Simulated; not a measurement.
# Li2MoBr3: the cost of one run

Computed with an electronic-structure code (DFT PBE+D3(BJ), scalar-relativistic, plane waves, PAW, unless a step's input says otherwise).

3 further runs of the same task are left out: 3 set aside as unsound or not needed.

### Step 1. The starting structure

It takes space group P6_3/mcm (No. 193, hexagonal). The conventional cell has a = 6.600 Å, b = 6.600 Å, c = 5.961 Å, α = 90.00°, β = 90.00°, γ = 120.00°. Around Mo (site symmetry -3m) lie 6 Br at 2.58 Å. Around Br (site symmetry m2m) lie 2 Mo at 2.58 Å.

As a file:

```
CELL_PARAMETERS angstrom
6.59973 0.00000 0.00000
-3.29987 5.71554 0.00000
0.00000 0.00000 5.96113
ATOMIC_POSITIONS crystal
Mo 0.00000 0.00000 0.00000
Mo 0.00000 0.00000 0.50000
Br 0.31950 0.31950 0.75000
Br 0.68050 0.00000 0.75000
Br 0.68050 0.68050 0.25000
Br 0.31950 0.00000 0.25000
Br 0.00000 0.31950 0.25000
Br 0.00000 0.68050 0.75000
```

It goes back to an entry of the Materials Project, which need not be the stable form.

This cell was relaxed beforehand with the same method: volume 28.11 Å³/atom, gap on the mesh none (metal), site moments up to 1.5 μB.

Its energy, with the smearing taken to zero, is -26617.7869 eV for the 8-atom cell on a 6×6×6 mesh; differences below count from it.

### Step 2. Case: 4 Li put on empty site 1 in one host cell

The empty site lies 2.70 Å from the nearest host atom; the cell of 1 host cell is widened for the start only if the site is tight.

The cell holds 2 Mo, 6 Br, 4 Li: a = 6.600 Å, b = 6.600 Å, c = 5.961 Å, α = 90.00°, β = 90.00°, γ = 120.00°.

### Step 3. Quick check of gap, pressure and forces

input.yaml reads:

```yaml
crystal:
  lattice:
    - [6.5997331962, 0.0, 0.0]
    - [-3.2998665981, 5.7155366061, 0.0]
    - [0.0, 0.0, 5.9611288471]
  atoms:
    - { symbol: Mo, position: [0.0, 0.0, 0.0], spin: 1.67 }
    - { symbol: Mo, position: [0.0, 0.0, 0.5], spin: 1.67 }
    - { symbol: Br, position: [0.3195042598, 0.3195042598, 0.75] }
    - { symbol: Br, position: [0.6804957402, 0.0, 0.75] }
    - { symbol: Br, position: [0.6804957402, 0.6804957402, 0.25] }
    - { symbol: Br, position: [0.3195042598, 0.0, 0.25] }
    - { symbol: Br, position: [0.0, 0.3195042598, 0.25] }
    - { symbol: Br, position: [0.0, 0.6804957402, 0.75] }
    - { symbol: Li, position: [0.3333333333, 0.6666666667, 0.0] }
    - { symbol: Li, position: [0.6666666667, 0.3333333333, 0.0] }
    - { symbol: Li, position: [0.6666666667, 0.3333333333, 0.5] }
    - { symbol: Li, position: [0.3333333333, 0.6666666667, 0.5] }
basis:
  ecutwfc: 420
kpoints:
  mp_grid: { grid: [3, 3, 4] }
hamiltonian:
  xc: pbe
  dispersion: d3bj
scf:
  occupations: { method: gaussian, width: 0.1 }
  lower_state_search: "off"
output:
  forces: true
  stress: true
  eigenvalues: true
  populations: true
magnetization:
  spin_polarized: true
```

Run with:

```console
dft run input.yaml --threads 2 --pin off --max-ram 5120MiB --backend cpu --events-out ev --progress --plain --runs-dir out
```

What time and memory should one allow on 2 threads of Arm Neoverse V1, shared host?

About 15 s, with a peak of 0.61 GiB.
